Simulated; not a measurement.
# GaI3: structure types compared

Aim: relax 2 candidate structures of GaI3 by the same steps and rank them by energy.

Method: DFT PBE, scalar-relativistic, plane waves, PAW.

### 1 The structure to begin with

Symmetry: Pm-3m, No. 221, cubic system. Conventional cell: a = 5.697 Å, b = 5.697 Å, c = 5.697 Å, α = 90.00°, β = 90.00°, γ = 90.00°. Ga (site symmetry m-3m) has 6 I at 2.85 Å as nearest neighbours. Around I (site symmetry 4/mmm) lie 2 Ga at 2.85 Å.

Coordinates:

```cif
data_structure
_symmetry_space_group_name_H-M 'Pm-3m'
_symmetry_Int_Tables_number 221
_cell_length_a 5.6969
_cell_length_b 5.6969
_cell_length_c 5.6969
_cell_angle_alpha 90.000
_cell_angle_beta 90.000
_cell_angle_gamma 90.000
_cell_volume 184.89
loop_
_atom_site_label
_atom_site_type_symbol
_atom_site_symmetry_multiplicity
_atom_site_Wyckoff_symbol
_atom_site_fract_x
_atom_site_fract_y
_atom_site_fract_z
_atom_site_occupancy
Ga1 Ga 1 a 0.00000 0.00000 0.00000 1
I1 I 3 d 0.50000 0.00000 0.00000 1
```

This is candidate A: ReO3 type (Pm-3m, No. 221).

### 2 Quick check of gap, pressure and forces (candidate A)

The input, input.yaml:

```yaml
crystal:
  lattice:
    - [5.6968797399, 0.0, 0.0]
    - [0.0, 5.6968797399, 0.0]
    - [0.0, 0.0, 5.6968797399]
  atoms:
    - { symbol: Ga, position: [0.0, 0.0, 0.0] }
    - { symbol: I, position: [0.5, 0.0, 0.0] }
    - { symbol: I, position: [0.0, 0.5, 0.0] }
    - { symbol: I, position: [0.0, 0.0, 0.5] }
basis:
  ecutwfc: 420
kpoints:
  mp_grid: { grid: [4, 4, 4] }
hamiltonian:
  xc: pbe
scf:
  occupations: { method: gaussian, width: 0.1 }
  lower_state_search: "off"
output:
  forces: true
  stress: true
  eigenvalues: true
```

Launch:

```
dft run input.yaml --threads 1 --pin off --max-ram 2560MiB --backend cpu --events-out ev --progress --plain --runs-dir out
```

The program printed, shortened:

```text
[...]
SCF converged after 8 iterations
Free energy (F): -26322.302438 eV
[...]
E sigma→0 (E₀):  -26322.291809 eV
Entropy (-TS):   -0.021259 eV (-5.315 meV/atom)
Fermi energy:    2.682343 eV
[...]
--- Forces (eV/Å), atoms counted from 1 ---
  atom   1  Ga    -0.00000000    -0.00000000    -0.00000000
  atom   2  I     -0.00000000    -0.00000000    -0.00000000
  atom   3  I      0.00000000    -0.00000000    -0.00000000
  atom   4  I      0.00000000    -0.00000000    -0.00000000
[...]
--- Stress (GPa, compression-positive) ---
        0.133680       0.000000       0.000000
       -0.000000       0.133680       0.000000
       -0.000000       0.000000       0.133680
  P = ⅓ Tr σ = 0.1337 GPa (1.337 kbar)
--- Band table (eV; the first three rows and the last of 10) ---
[...]
```

It took 4.6 s on 1 thread of Arm Neoverse V2, shared host; peak memory 0.41 GiB.

Read-out: pressure 0.1 GPa, largest force 0.00 eV/Å, gap on this mesh none (metal). By this gap the next run takes a mesh of 8×8×8.

### 3 The relaxation (candidate A)

input.yaml: that of step 2 with these lines changed.

```diff
@@ -13,3 +13,3 @@
 kpoints:
-  mp_grid: { grid: [4, 4, 4] }
+  mp_grid: { grid: [8, 8, 8] }
 hamiltonian:
@@ -18,3 +18,2 @@
   occupations: { method: gaussian, width: 0.1 }
-  lower_state_search: "off"
 output:
@@ -23 +22,6 @@
   eigenvalues: true
+relax:
+  adjacent_minimum: "off"
+  f_tol: 0.01
+  max_steps: 80
+  cell: { stress_tol: 0.05 }
```

Launch:

```
dft run input.yaml --threads 1 --pin off --max-ram 2560MiB --backend cpu --events-out ev --progress --plain --runs-dir out
```

The program printed:

```text
Warning: RAYON_NUM_THREADS=1 ignored (pool sized by the plan → 1); use --threads N
Engine: dft, aarch64-unknown-linux-gnu
Pseudopotentials: kind: paw
Pseudopotential: Ga, paw, valence charge 13, recommended cutoff 420 eV (normal), Ga.paw
Pseudopotential: I, paw, valence charge 17, recommended cutoff 420 eV (normal), I.paw
Functional definition: PBE
  parameter kappa = 0.804
  parameter beta = 0.06672455060314922
  exchange = pbe_x(kappa = kappa, mu = beta*pi^2/3)
  correlation = pbe_c(beta = beta)
Crystal: 4 atoms, lattice volume = 184.889 Å³
Basis set: ecut = 420 eV, 3695 PW (Γ), exchange–correlation on 80×80×80 points (8 copies of the dense FFT grid, shifted against one another)
Bands: 39, of which v1, the nominal top of the filled ones, is band 32 counted from 1 (31 counted from 0)
Symmetry: 48 space group operations
Space group: Pm-3m (ITA 221), of the structure as read, at distance tolerance 5.7e-5 Å
k-points: 35 of 512
Non-local potential: Ga, projectors of the file, l = 0: 2, l = 1: 2, l = 2: 3, l = 3: 1
Non-local potential: I, projectors of the file, l = 0: 2, l = 1: 2, l = 2: 2, l = 3: 2
PAW form: soft (Blöchl's): semilocal exchange-correlation on the pseudo side does not see the compensation charge
PAW one-centre angular grid: Ga, 590 points (default); XC on 64 Gauss nodes
PAW one-centre angular grid: I, 590 points (default); XC on 64 Gauss nodes
Initial density: superposition of atomic densities (neutral atoms: chi_scale 0, normalization atom), corrected by the library's trained network
Initial wavefunctions: pseudopotential atomic-orbital guess
Functional: x = pbe(κ = 0.804, μ = 0.2195149727645171), c = pbe(β = 0.06672455060314922)
SCF iter   1: F=—  HF=-26322.333679 eV  |F-HF|=—  |Δ(HF+E_count)|=         —  Δρ=1.17e-3  dr2=7.85e-3  ethr=1.77e-3  ⟨swp⟩=8.3  Hψ=6193  notcnv=0  defer=18
preconditioner: auto → LDOS  [metal: Δε(μ)=0.015 eV  Ē_g=12.754 eV  σ=0.100 eV  W_gap=0.09  n_scr=32 (ndim 8)  ℏωp=15.9 eV  f_vac=0.276  D(μ)=4.42/eV (n_scr^D=26)  β→1.0]
SCF iter   2: F=—  HF=-26322.332002 eV  |F-HF|=—  |Δ(HF+E_count)|=   1.68e-3  Δρ=6.93e-4  dr2=9.64e-4  ethr=1.23e-5  ⟨swp⟩=2.0  Hψ=2916  notcnv=0  defer=44
SCF iter   3: F=—  HF=-26322.331612 eV  |F-HF|=—  |Δ(HF+E_count)|=   3.90e-4  Δρ=1.76e-4  dr2=3.74e-5  ethr=1.51e-6  ⟨swp⟩=2.0  Hψ=2424  notcnv=0  defer=44
SCF iter   4: F=—  HF=-26322.331601 eV  |F-HF|=—  |Δ(HF+E_count)|=   1.15e-5  Δρ=8.97e-5  dr2=1.43e-5  ethr=5.84e-8  ⟨swp⟩=2.0  Hψ=2423  notcnv=0  defer=44
SCF iter   5: F=—  HF=-26322.331593 eV  |F-HF|=—  |Δ(HF+E_count)|=   7.35e-6  Δρ=3.63e-5  dr2=2.99e-6  ethr=2.23e-8  ⟨swp⟩=2.0  Hψ=1775  notcnv=0  defer=44
SCF iter   6: F=—  HF=-26322.331592 eV  |F-HF|=—  |Δ(HF+E_count)|=   1.42e-6  Δρ=9.99e-6  dr2=2.51e-7  ethr=4.68e-9  ⟨swp⟩=2.0  Hψ=2424  notcnv=0  defer=44
SCF iter   7: F=-26322.331592 eV  HF=-26322.331592 eV  |F-HF|=5.25e-9  |Δ(HF+E_count)|=   6.96e-8  Δρ=2.22e-6  dr2=1.58e-8  ethr=1.56e-10  ⟨swp⟩=12.1  Hψ=6124  notcnv=0
SCF 1 converged in 7 iterations: F = -26322.331592 eV  dr2 = 1.58e-8
relax step   1: F+E_penalty+E_count = -26322.33159181 eV  Δ(F+E_penalty+E_count) = +0.000e0 eV  max|allowed force component| = 7.310e-29 eV/Å  Δτ_max = 0.0000 Å  P = +0.103 GPa  Ω = 184.889 Å³  (7 SCF iters, dr2 threshold 1.00e-7 eV, accepted)
Crystal: 4 atoms, lattice volume = 185.616 Å³
Initial density: handed on by an earlier stage of this run
Initial wavefunctions: those handed on with the density
iter 1 solved again at ethr=8.73e-8 eV; its pass at ethr=3.10e-3 eV (dr2=5.59e-5 eV) is discarded
SCF iter   1: F=—  HF=-26322.331844 eV  |F-HF|=—  |Δ(HF+E_count)|=         —  Δρ=1.02e-4  dr2=5.38e-5  ethr=8.73e-8  ⟨swp⟩=3.0  Hψ=6437  notcnv=0
preconditioner: auto → LDOS  [metal: Δε(μ)=0.012 eV  Ē_g=12.776 eV  σ=0.100 eV  W_gap=0.07  n_scr=32 (ndim 8)  ℏωp=15.9 eV  f_vac=0.276  D(μ)=4.30/eV (n_scr^D=26)  β→1.0]
SCF iter   2: F=—  HF=-26322.331811 eV  |F-HF|=—  |Δ(HF+E_count)|=   3.38e-5  Δρ=7.80e-5  dr2=9.18e-6  ethr=8.40e-8  ⟨swp⟩=2.0  Hψ=1937  notcnv=0
SCF iter   3: F=—  HF=-26322.331804 eV  |F-HF|=—  |Δ(HF+E_count)|=   6.53e-6  Δρ=2.84e-5  dr2=1.32e-6  ethr=1.43e-8  ⟨swp⟩=2.0  Hψ=1896  notcnv=0
SCF iter   4: F=—  HF=-26322.331803 eV  |F-HF|=—  |Δ(HF+E_count)|=   1.32e-6  Δρ=5.85e-6  dr2=8.11e-8  ethr=2.06e-9  ⟨swp⟩=2.0  Hψ=1827  notcnv=0
SCF iter   5: F=-26322.331803 eV  HF=-26322.331803 eV  |F-HF|=1.00e-9  |Δ(HF+E_count)|=   4.94e-8  Δρ=8.62e-7  dr2=1.58e-9  ethr=4.11e-11  ⟨swp⟩=7.3  Hψ=5927  notcnv=0
SCF 2 converged in 5 iterations: F = -26322.331803 eV  dr2 = 1.58e-9
relax step   2: F+E_penalty+E_count = -26322.33180270 eV  Δ(F+E_penalty+E_count) = -2.109e-4 eV  max|allowed force component| = 4.713e-30 eV/Å  Δτ_max = 0.0000 Å  P = +0.025 GPa  Ω = 185.616 Å³  energy of the carried Pulay correction = -7.670e-5 eV  (5 SCF iters, dr2 threshold 2.63e-8 eV, accepted)
Initial wavefunctions: pseudopotential atomic-orbital guess (no wavefunctions were taken with the density)
iter 1 solved again at ethr=5.00e-7 eV; its pass at ethr=3.10e-3 eV (dr2=3.20e-4 eV) is discarded
SCF iter   1: F=—  HF=-26322.319992 eV  |F-HF|=—  |Δ(HF+E_count)|=         —  Δρ=3.44e-4  dr2=1.08e-5  ethr=5.00e-7  ⟨swp⟩=3.0  Hψ=9570  notcnv=0
preconditioner: auto → LDOS  [metal: Δε(μ)=0.017 eV  Ē_g=12.762 eV  σ=0.100 eV  W_gap=0.10  n_scr=32 (ndim 8)  ℏωp=15.9 eV  f_vac=0.276  D(μ)=4.27/eV (n_scr^D=26)  β→1.0]
SCF iter   2: F=—  HF=-26322.331888 eV  |F-HF|=—  |Δ(HF+E_count)|=   1.19e-2  Δρ=2.66e-5  dr2=5.83e-6  ethr=1.69e-8  ⟨swp⟩=4.1  Hψ=2439  notcnv=0
SCF iter   3: F=—  HF=-26322.331794 eV  |F-HF|=—  |Δ(HF+E_count)|=   9.43e-5  Δρ=2.49e-5  dr2=1.01e-6  ethr=9.10e-9  ⟨swp⟩=2.2  Hψ=1609  notcnv=0
SCF iter   4: F=—  HF=-26322.331885 eV  |F-HF|=—  |Δ(HF+E_count)|=   9.10e-5  Δρ=3.80e-6  dr2=3.67e-8  ethr=1.57e-9  ⟨swp⟩=2.9  Hψ=1830  notcnv=0
SCF iter   5: F=—  HF=-26322.331885 eV  |F-HF|=—  |Δ(HF+E_count)|=   7.00e-8  Δρ=1.33e-6  dr2=6.24e-9  ethr=5.74e-11  ⟨swp⟩=2.0  Hψ=1942  notcnv=0
SCF iter   6: F=—  HF=-26322.331885 eV  |F-HF|=—  |Δ(HF+E_count)|=   1.07e-8  Δρ=3.24e-7  dr2=1.72e-10  ethr=9.76e-12  ⟨swp⟩=2.0  Hψ=1960  notcnv=0
SCF iter   7: F=—  HF=-26322.331885 eV  |F-HF|=—  |Δ(HF+E_count)|=   1.11e-9  Δρ=8.88e-8  dr2=5.04e-11  ethr=1.00e-12  ⟨swp⟩=8.5  Hψ=6033  notcnv=0
SCF iter   8: F=-26322.331885 eV  HF=-26322.331885 eV  |F-HF|=1.09e-11  |Δ(HF+E_count)|=  3.27e-11  Δρ=3.30e-8  dr2=6.97e-12  ethr=1.00e-12  ⟨swp⟩=4.1  Hψ=4134  notcnv=0
SCF 3 converged in 8 iterations: F = -26322.331885 eV  dr2 = 6.97e-12
relax step   3: F+E_penalty+E_count = -26322.33188468 eV  Δ(F+E_penalty+E_count) = -8.198e-5 eV  max|allowed force component| = 5.201e-30 eV/Å  Δτ_max = 0.0000 Å  P = +0.024 GPa  Ω = 185.616 Å³  stress off target by 2.42e-2 GPa  SCF on the basis re-selected at this cell (its energy is not comparable with the rows above)  (8 SCF iters)
basis re-selected at this cell: Δ(F+E_penalty+E_count) = -8.198e-5 eV, ΔP = -0.000 GPa vs the last step (what re-selecting the basis moved, of the pressure what is left beyond the Pulay correction that the steps carried, after the strain that the cell walked since its last selection, with what the two solves' SCF thresholds leave and, on support functions, any second-order correction that the steps lacked; it is no measure of the basis error at this ecutwfc). This SCF's stress stands 2.42e-2 GPa from its target on what of the cell is left free (relax.cell.stress_tol is 5.00e-2 GPa) and its largest allowed force component is 5.20e-30 eV/Å (relax.f_tol is 1.00e-2 eV/Å): within both
SCF converged after 8 iterations
Free energy (F): -26322.331885 eV
Harris-Foulkes:  -26322.331885 eV  (|F-HF|=1.09e-11)
Internal energy: -26322.310485 eV  (E = F + TS)
E sigma→0 (E₀):  -26322.321185 eV
Entropy (-TS):   -0.021399 eV (-5.350 meV/atom)
Fermi energy:    2.732586 eV
--- Per-component energies (eV) ---
  E_band       = -1401.740399
  E_kinetic    = 678.468365
  E_local      = -10107.073414  (includes V_loc(G=0)·N_el)
  E_nonlocal   = 151.758568
  E_hartree    = 4987.152417
  E_xc         = -450.338918
  E_vxc        = -439.653327  (∫ρ·V_xc dr)
  E_paw        = -16436.755668  (= ΣΔE_a)
  E_vpaw       = -1659.545086  (= ΣTr[D̂ρ^β])
  E_aug_tail   = -0.000161  (compensation charges beyond the density's cutoff)
  E_ewald      = -5145.521676
  E_smearing   = -0.021399  (= −TS)
  E_closure    = 0.000000  (closes the sum)
  Σ components = -26322.331885   (vs F -26322.331885, Δ=0.00e0)
--- Forces (eV/Å), atoms counted from 1 ---
  atom   1  Ga     0.00000000     0.00000000     0.00000000
  atom   2  I     -0.00000000     0.00000000     0.00000000
  atom   3  I     -0.00000000     0.00000000     0.00000000
  atom   4  I      0.00000000     0.00000000     0.00000000
  max |Σ_I F_I| component: 8.65e-30 eV/Å
--- Stress (GPa, compression-positive) ---
        0.024249       0.000000      -0.000000
        0.000000       0.024249      -0.000000
       -0.000000      -0.000000       0.024249
  P = ⅓ Tr σ = 0.0242 GPa (0.242 kbar)
--- Band table (eV; the first three rows and the last of 35) ---
  k-point 0: bands = ["-41.4926", "-41.4915", "-41.4915", "-41.4280", "-41.4280", "-41.4280", "-41.4261", "-41.4261", "-41.4261", "-41.2460", "-41.2460", "-41.2459", "-41.2459", "-41.2459", "-41.2451", "-12.1575", "-12.1575", "-12.0696", "-12.0696", "-12.0696", "-9.7231", "-8.4901", "-8.4901", "-1.0516", "-1.0516", "-1.0516", "-0.7011", "2.0090", "2.0090", "2.0090", "2.2182", "2.2182", "2.2182", "7.6354", "8.7237", "8.7237", "8.7237", "9.5442", "9.5442"]
  k-point 1: bands = ["-41.4925", "-41.4915", "-41.4915", "-41.4280", "-41.4279", "-41.4279", "-41.4261", "-41.4261", "-41.4261", "-41.2460", "-41.2459", "-41.2459", "-41.2459", "-41.2459", "-41.2451", "-12.1575", "-12.1544", "-12.0697", "-12.0697", "-12.0696", "-9.6910", "-8.5396", "-8.4892", "-1.5425", "-1.0252", "-1.0252", "-0.0780", "1.9668", "1.9668", "1.9811", "2.1834", "2.1834", "2.2375", "7.7951", "8.7548", "8.9056", "8.9056", "9.5735", "9.7315"]
  k-point 2: bands = ["-41.4924", "-41.4916", "-41.4915", "-41.4280", "-41.4277", "-41.4277", "-41.4263", "-41.4263", "-41.4261", "-41.2460", "-41.2459", "-41.2459", "-41.2459", "-41.2459", "-41.2452", "-12.1575", "-12.1468", "-12.0700", "-12.0700", "-12.0696", "-9.5993", "-8.6734", "-8.4871", "-1.9930", "-0.9576", "-0.9576", "0.6432", "1.8191", "1.8191", "1.9154", "2.1482", "2.1482", "2.4217", "8.1869", "8.5489", "8.8359", "9.3810", "9.3810", "9.6936"]
  k-point 34: bands = ["-41.4918", "-41.4918", "-41.4918", "-41.4272", "-41.4272", "-41.4272", "-41.4269", "-41.4269", "-41.4269", "-41.2462", "-41.2458", "-41.2458", "-41.2457", "-41.2457", "-41.2457", "-12.1229", "-12.1229", "-12.0714", "-12.0714", "-12.0714", "-8.9201", "-8.9201", "-8.9201", "-4.5286", "0.5126", "0.5126", "0.5126", "1.7660", "1.7660", "2.8883", "2.8883", "2.8883", "5.4620", "5.4620", "5.4620", "5.8348", "7.9752", "11.1766", "11.1766"]
--- Relaxed structure (2 steps of the walk, 2 accepted, 1 SCFs on fresh bases) ---
  F+E_penalty+E_count = -26322.33188468 eV   max|allowed force component| = 5.201e-30 eV/Å   (the final SCF, on the basis selected at the relaxed cell)
  cell:  # Å, volume = 185.6162 Å³
    - [5.704338312351117, 0.0, -6.419766481290786e-35]
    - [-9.629649721936178e-35, 5.704338312351117, -3.2098832406453924e-35]
    - [-6.419766481290786e-35, -3.2098832406453924e-35, 5.704338312351117]
  atoms:
    - { symbol: Ga, position: [3.8032594795017965e-35, -7.043073110188512e-36, 1.4086146220377022e-36] }
    - { symbol: I, position: [0.5, 2.0424912019546678e-35, -1.4086146220377027e-36] }
    - { symbol: I, position: [-2.8172292440754068e-36, 0.5, -1.4086146220377024e-36] }
    - { symbol: I, position: [-3.521536555094256e-35, -1.0564609665282769e-35, 0.5] }
```

Wall time 49 s (1 thread of Arm Neoverse V2, shared host); peak memory 0.51 GiB.

Relaxation path:

```
step  E - E(step 1) (eV/cell)  largest force component (eV/Å)  pressure (GPa)  volume (Å³)
   1                   0.0000                          0.0000            0.10       184.89
   2                  -0.0002                          0.0000            0.02       185.62
   3                  -0.0003                          0.0000            0.02       185.62
```

Step 1 is the start. Step 3 repeats the geometry before it on a plane-wave basis chosen anew for that cell, so its energy need not be comparable with the rows above.

|  | before | after | change |
| --- | --- | --- | --- |
| a (Å) | 5.697 | 5.704 | +0.1 % |
| b (Å) | 5.697 | 5.704 | +0.1 % |
| c (Å) | 5.697 | 5.704 | +0.1 % |
| volume (Å³/atom) | 46.22 | 46.40 | +0.4 % |
| shortest distance (Å) | 2.848 | 2.852 | +0.1 % |
| space group (0.01 Å) | Pm-3m | Pm-3m | same |

The run keeps the 48 symmetry operations of the start, so it could not have lowered the symmetry.

### 4 A run with other settings

The input, input.yaml:

```yaml
crystal:
  lattice:
    - [5.7043383124, 0.0, 0.0]
    - [0.0, 5.7043383124, 0.0]
    - [0.0, 0.0, 5.7043383124]
  atoms:
    - { symbol: Ga, position: [0.0, 0.0, 0.0] }
    - { symbol: I, position: [0.5, 0.0, 0.0] }
    - { symbol: I, position: [0.0, 0.5, 0.0] }
    - { symbol: I, position: [0.0, 0.0, 0.5] }
basis:
  ecutwfc: 420
  ecutrho_ratio: 1
kpoints:
  mp_grid: { grid: [8, 8, 8] }
hamiltonian:
  xc: pbe
scf:
  occupations: { method: gaussian, width: 0.1 }
  max_iter: 50
output:
  forces: true
  eigenvalues: true
  stress: true
```

Launch:

```
dft run input.yaml --threads 1 --pin off --max-ram 2560MiB --backend cpu --events-out ev --progress --plain --runs-dir out
```

The program printed, shortened:

```text
Warning: basis.ecutrho_ratio = 1 (ecutrho = 420 eV) is below the records' recommended 1680 eV
settings of this run that can trade accuracy for cost: basis.ecutrho_ratio < 4. Do not mix this run's numbers with those of runs without the same settings; the input reference describes each key
Warning: RAYON_NUM_THREADS=1 ignored (pool sized by the plan → 1); use --threads N
[...]
[... 2 set-up lines as earlier in the session ...]
[...]
  atom   3  I     -0.00000000     0.00000000    -0.00000000
  atom   4  I     -0.00000000     0.00000000    -0.00000000
[...]
--- Stress (GPa, compression-positive) ---
        5.929198       0.000000       0.000000
        0.000000       5.929198       0.000000
        0.000000       0.000000       5.929198
  P = ⅓ Tr σ = 5.9292 GPa (59.292 kbar)
--- Band table (eV; the first three rows and the last of 35) ---
[...]
settings of this run that can trade accuracy for cost: basis.ecutrho_ratio < 4. Do not mix this run's numbers with those of runs without the same settings; the input reference describes each key
```

It took 19 s on 1 thread of Arm Neoverse V2, shared host; peak memory 0.48 GiB.

### 5 A look at that input

The run converged and reported no error, with warnings (cutoff below recommended). Its log warns: «basis.ecutrho_ratio = 1 (ecutrho = 420 eV) is below the records' recommended 1680 eV»

Look at the input: basis.ecutrho_ratio is 1. The density cutoff must be at least four times the energy cutoff of the waves.

To undo it: delete basis.ecutrho_ratio (the default then holds).

| run | ending | energy change | pressure (GPa) | gap (eV) | force (eV/Å) | cycles | time |
| --- | --- | --- | --- | --- | --- | --- | --- |
| step 3 | converged | 0 | 0.0 | 0.00 | 0.00 | - | 49 s |
| altered | converged | -624.1 meV/atom | 5.9 | 0.00 | 0.00 | 6 | 19 s |

Changing the numerical grids moves the energy by -624.1 meV/atom, and the pressure goes from 0.0 to 5.9 GPa. The log warns that the cutoff is under what these potentials recommend, so the shift holds truncation error.

### 6 Candidate B: BiF3 (D0_3) type (Fm-3m, No. 225)

The structure is cubic, space group Fm-3m (No. 225). Conventional cell: a = 8.893 Å, b = 8.893 Å, c = 8.893 Å, α = 90.00°, β = 90.00°, γ = 90.00°. Around Ga (site symmetry m-3m) lie 8 I at 3.85 Å. I (site symmetry m-3m) has 8 I at 3.85 Å as nearest neighbours. I (site symmetry -43m) is surrounded by 4 Ga at 3.85 Å and 4 I at 3.85 Å.

```
CELL_PARAMETERS angstrom
0.00000 4.44651 4.44651
4.44651 0.00000 4.44651
4.44651 4.44651 0.00000
ATOMIC_POSITIONS crystal
Ga 0.00000 0.00000 0.00000
I 0.50000 0.50000 0.50000
I 0.25000 0.25000 0.25000
I 0.75000 0.75000 0.75000
```

### 7 Quick check of gap, pressure and forces (candidate B)

The input, input.yaml:

```yaml
crystal:
  lattice:
    - [0.0, 4.446511828, 4.446511828]
    - [4.446511828, 0.0, 4.446511828]
    - [4.446511828, 4.446511828, 0.0]
  atoms:
    - { symbol: Ga, position: [0.0, 0.0, 0.0] }
    - { symbol: I, position: [0.5, 0.5, 0.5] }
    - { symbol: I, position: [0.25, 0.25, 0.25] }
    - { symbol: I, position: [0.75, 0.75, 0.75] }
basis:
  ecutwfc: 420
kpoints:
  mp_grid: { grid: [4, 4, 4] }
hamiltonian:
  xc: pbe
scf:
  occupations: { method: gaussian, width: 0.1 }
  lower_state_search: "off"
output:
  forces: true
  stress: true
  eigenvalues: true
```

Launch:

```
dft run input.yaml --threads 1 --pin off --max-ram 2560MiB --backend cpu --events-out ev --progress --plain --runs-dir out
```

The program printed, shortened:

```text
[...]
SCF converged after 8 iterations
Free energy (F): -26320.728363 eV
[...]
E sigma→0 (E₀):  -26320.697457 eV
Entropy (-TS):   -0.061813 eV (-15.453 meV/atom)
Fermi energy:    3.513923 eV
[...]
--- Forces (eV/Å), atoms counted from 1 ---
  atom   1  Ga     0.00000000    -0.00000000     0.00000000
  atom   2  I      0.00000000    -0.00000000     0.00000000
  atom   3  I      0.00000000    -0.00000000     0.00000000
  atom   4  I      0.00000000     0.00000000     0.00000000
[...]
--- Stress (GPa, compression-positive) ---
       -2.180924      -0.000000      -0.000000
       -0.000000      -2.180924      -0.000000
        0.000000       0.000000      -2.180924
  P = ⅓ Tr σ = -2.1809 GPa (-21.809 kbar)
--- Band table (eV; the first three rows and the last of 8) ---
[...]
```

It took 3.6 s on 1 thread of Arm Neoverse V2, shared host; peak memory 0.41 GiB.

The probe gives pressure -2.2 GPa, largest force 0.00 eV/Å, gap on this mesh none (metal). By this gap the next run takes a mesh of 10×10×10.

(Continued in part 2 of 3.)
